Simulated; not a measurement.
**WF2: magnetic order and moments**

Aim, for WF2: find which magnetic order is lowest.

Computed with an electronic-structure code (DFT PBE, scalar-relativistic, plane waves, PAW, unless a step's input says otherwise).

3 further runs of the same task are left out: 1 that didn't finish, 2 set aside as unsound or not needed. Runs told in other sessions of the task aren't counted.

### Step 1. The structure to begin with

The structure is tetragonal, space group P4_2/mnm (No. 136). Conventional cell: a = 5.879 Å, b = 5.879 Å, c = 2.477 Å, α = 90.00°, β = 90.00°, γ = 90.00°. W (site symmetry mmm) has 2 F at 2.05 Å in its first shell of neighbours. Around F (site symmetry m2m) lie 1 W at 2.05 Å.

As a file:

```
W F
1.0
     5.87852    0.00000    0.00000
     0.00000    5.87852    0.00000
     0.00000    0.00000    2.47696
W F
2 4
Direct
  0.00000 0.00000 0.00000
  0.50000 0.50000 0.50000
  0.24635 0.24635 0.00000
  0.75365 0.75365 0.00000
  0.74635 0.25365 0.50000
  0.25365 0.74635 0.50000
```

This cell was relaxed beforehand with the same method: volume 14.27 Å³/atom, gap on the mesh none (metal).

The structure is invented: a known structure type filled with these elements, not a reported compound.

### Step 2. Start: large parallel starting moments

The input, input.yaml:

```yaml
crystal:
  lattice:
    - [5.8785241806, 0.0, 0.0]
    - [0.0, 5.8785241806, 0.0]
    - [0.0, 0.0, 2.4769626336]
  atoms:
    - { symbol: W, position: [0.0, 0.0, 0.0], spin: 2.5 }
    - { symbol: W, position: [0.5, 0.5, 0.5], spin: 2.5 }
    - { symbol: F, position: [0.2463486688, 0.2463486688, 0.0] }
    - { symbol: F, position: [0.7536513312, 0.7536513312, 0.0] }
    - { symbol: F, position: [0.7463486688, 0.2536513312, 0.5] }
    - { symbol: F, position: [0.2536513312, 0.7463486688, 0.5] }
basis:
  ecutwfc: 420
kpoints:
  mp_grid: { grid: [6, 6, 14] }
hamiltonian:
  xc: pbe
scf:
  occupations: { method: gaussian, width: 0.1 }
  lower_state_search: "off"
output:
  forces: true
  stress: true
  eigenvalues: true
  populations: true
magnetization:
  spin_polarized: true
```

Started as:

```sh
$ dft run input.yaml --threads 1 --pin off --max-ram 2560MiB --backend cpu --events-out ev --progress --plain --runs-dir out
```

What it wrote (excerpt; [...] marks lines left out):

```text
Warning: RAYON_NUM_THREADS=1 ignored (pool sized by the plan → 1); use --threads N
[...]
Pseudopotentials: kind: paw
Pseudopotential: W, paw, valence charge 14, recommended cutoff 420 eV (normal), W.paw
Pseudopotential: F, paw, valence charge 7, recommended cutoff 420 eV (normal), F.paw
Functional definition: PBE
[...]
Crystal: 6 atoms, lattice volume = 85.597 Å³
Basis set: ecut = 420 eV, 1677 PW (Γ), exchange–correlation on 80×80×36 points (8 copies of the dense FFT grid, shifted against one another)
Bands: 37, of which v1, the nominal top of the filled ones, is band 28 counted from 1 (27 counted from 0)
Symmetry: 16 space group operations
Space group: P42/mnm (ITA 136), of the structure as read, at distance tolerance 4.4e-5 Å
Magnetic group: BNS 136.495 (UNI 1155), of the structure as read, at distance tolerance 4.4e-5 Å
k-points: 80 of 504
[...]
Starting moments: Σ|m| = 5 μB on 2 of 6 sites
[...]
SCF iter   1: F=—  HF=-24003.135712 eV  |F-HF|=—  |Δ(HF+E_count)|=         —  Δρ=1.20e-1 (↑7.99e-2 ↓1.20e-1)  dr2=2.98e1  dr2_m=2.96e0  M=1.418 μB ∫|m|=1.751 μB  β_m=0.30  ethr=3.10e-3  ⟨swp⟩=6.0  Hψ=25654  notcnv=0  defer=3
[...]
spin=Collinear: Kerker preconditioning applied to the charge; magnetization (m = ρ↑ − ρ↓) channel mixes plain (no charge-response kernel on spin).
[...]
SCF converged after 16 iterations
Magnetization: 1.9760 μB (28.9880 up, 27.0120 down)
Absolute magnetization: 1.9988 μB (∫|ρ↑−ρ↓|, with the PAW one-centre terms)
Spin contamination: 0.0047 ħ² per cell (⟨S²⟩ above its minimum at these occupations)
Per-site moments (μB) at R_I (Å): [(0.45702716401271276, 0.8448069528301759), (0.4570271640127129, 0.8448069528301759), (0.0334740738938739, 0.8448069528301759), (0.03347407389387383, 0.8448069528301759), (0.03347407389387391, 0.8448069528301759), (0.033474073893873774, 0.8448069528301759)]
Free energy (F): -23997.334887 eV
[...]
E sigma→0 (E₀):  -23997.322097 eV
Entropy (-TS):   -0.025581 eV (-4.263 meV/atom)
Fermi energy:    10.554103 eV
[...]
--- Forces (eV/Å), atoms counted from 1 ---
  atom   1  W      0.00000000    -0.00000000     0.00000000
  atom   2  W      0.00000000     0.00000000     0.00000000
  atom   3  F      0.13314906     0.13314906     0.00000000
  atom   4  F     -0.13314906    -0.13314906     0.00000000
  atom   5  F      0.13314906    -0.13314906     0.00000000
  atom   6  F     -0.13314906     0.13314906     0.00000000
[...]
--- Stress (GPa, compression-positive) ---
        0.350683       0.000000       0.000000
        0.000000       0.350683       0.000000
        0.000000       0.000000       4.996749
  P = ⅓ Tr σ = 1.8994 GPa (18.994 kbar)
--- Band table (eV; the first three rows and the last of 160) ---
[...]
--- Löwdin populations: 6 sites ---
  site symbol       q [e]    m [muB]
     0      W     12.9684     0.9105
     1      W     12.9684     0.9105
     2      F      7.4696     0.0324
     3      F      7.4696     0.0324
     4      F      7.4696     0.0324
     5      F      7.4696     0.0324
  spilling = 0.003302 (of n_electrons = 56.000000)
```

Wall time 2.1 min (1 thread of AMD EPYC (Zen 3), shared host); peak memory 0.6 GiB.

Result: -3999.5537 eV/atom at zero smearing, pressure 1.90 GPa, largest force 0.188 eV/Å and no gap on the mesh. Site moments in spheres: W +0.46 (×2) μB; cell moment 1.98 μB.

### Step 3. Start: antiferromagnetic in the cell, signs +-

Edit input.yaml of step 2 so:

```diff
@@ -6,4 +6,4 @@
   atoms:
-    - { symbol: W, position: [0.0, 0.0, 0.0], spin: 2.5 }
-    - { symbol: W, position: [0.5, 0.5, 0.5], spin: 2.5 }
+    - { symbol: W, position: [0.0, 0.0, 0.0], spin: 1.0 }
+    - { symbol: W, position: [0.5, 0.5, 0.5], spin: -1.0 }
     - { symbol: F, position: [0.2463486688, 0.2463486688, 0.0] }
```

Started as:

```sh
$ dft run input.yaml --threads 1 --pin off --max-ram 2560MiB --backend cpu --events-out ev --progress --plain --runs-dir out
```

What it wrote (excerpt; [...] marks lines left out):

```text
Warning: RAYON_NUM_THREADS=1 ignored (pool sized by the plan → 1); use --threads N
[...]
Pseudopotentials: kind: paw
Pseudopotential: W, paw, valence charge 14, recommended cutoff 420 eV (normal), W.paw
Pseudopotential: F, paw, valence charge 7, recommended cutoff 420 eV (normal), F.paw
Functional definition: PBE
[...]
Crystal: 6 atoms, lattice volume = 85.597 Å³
Basis set: ecut = 420 eV, 1677 PW (Γ), exchange–correlation on 80×80×36 points (8 copies of the dense FFT grid, shifted against one another)
Bands: 35, of which v1, the nominal top of the filled ones, is band 28 counted from 1 (27 counted from 0)
Symmetry: 8 space group operations
Space group: Cmmm (ITA 65), of the structure as read, at distance tolerance 4.4e-5 Å
Magnetic group: BNS 136.498 (UNI 1158), of the structure as read, at distance tolerance 4.4e-5 Å
k-points: 104 of 504
[...]
Starting moments: Σ|m| = 2 μB on 2 of 6 sites
[...]
Entropy (-TS):   -0.025705 eV (-4.284 meV/atom)
Fermi energy:    10.536795 eV
[...]
--- Forces (eV/Å), atoms counted from 1 ---
  atom   1  W     -0.00000000    -0.00000000     0.00000000
  atom   2  W      0.00000000     0.00000000     0.00000000
  atom   3  F      0.20737469     0.20737469     0.00000000
  atom   4  F     -0.20737469    -0.20737469     0.00000000
  atom   5  F      0.20734470    -0.20734470     0.00000000
  atom   6  F     -0.20734470     0.20734470     0.00000000
[...]
--- Stress (GPa, compression-positive) ---
       -0.201729       0.000061       0.000000
        0.000061      -0.201729       0.000000
        0.000000       0.000000       5.376171
  P = ⅓ Tr σ = 1.6576 GPa (16.576 kbar)
--- Band table (eV; the first three rows and the last of 208) ---
[...]
--- Löwdin populations: 6 sites ---
  site symbol       q [e]    m [muB]
     0      W     12.9725     0.9129
     1      W     12.9725    -0.9128
     2      F      7.4685     0.0245
     3      F      7.4685     0.0245
     4      F      7.4685    -0.0245
     5      F      7.4685    -0.0245
  spilling = 0.003234 (of n_electrons = 56.000000)
```

Wall time 2.8 min (1 thread of AMD EPYC (Zen 3), shared host); peak memory 0.66 GiB.

This run gives -3999.5642 eV/atom at zero smearing, pressure 1.66 GPa, largest force 0.293 eV/Å and no gap on the mesh. Site moments in spheres: W +0.47, W -0.47 μB; cell moment 0.00 μB.

### Step 4. Which state is lowest

All runs keep the base geometry. Signs run over the atoms with starting moments. Energies are extrapolated to zero smearing. Site moments are spin moments in atom-centred spheres that scale with the neighbour distance.

```
                                  start                    ends  energy above the lowest (meV/atom)  site moments (μB)  gap on the mesh (eV)  pressure (GPa)  CPU time
antiferromagnetic in the cell, signs +-       antiferromagnetic                                0.00   W +0.47, W -0.47                 metal             1.7   2.8 min
        large parallel starting moments           ferromagnetic                                10.5       W +0.46 (×2)                 metal             1.9   2.1 min
                                no spin  non-magnetic (imposed)                                13.3               none                 metal             0.0   3.5 min
```

### Step 5. What came out

| quantity | value |
| --- | --- |
| lowest state | antiferromagnetic; moments W +0.47, W -0.47 μB; metal |

In words: The lowest state is antiferromagnetic, with site moments W +0.47, W -0.47 μB; the best ferromagnetic state lies 10.5 meV/atom higher. The states are those that the runs reached from these starts; a lower one can exist. The runs treat W without spin-orbit coupling.
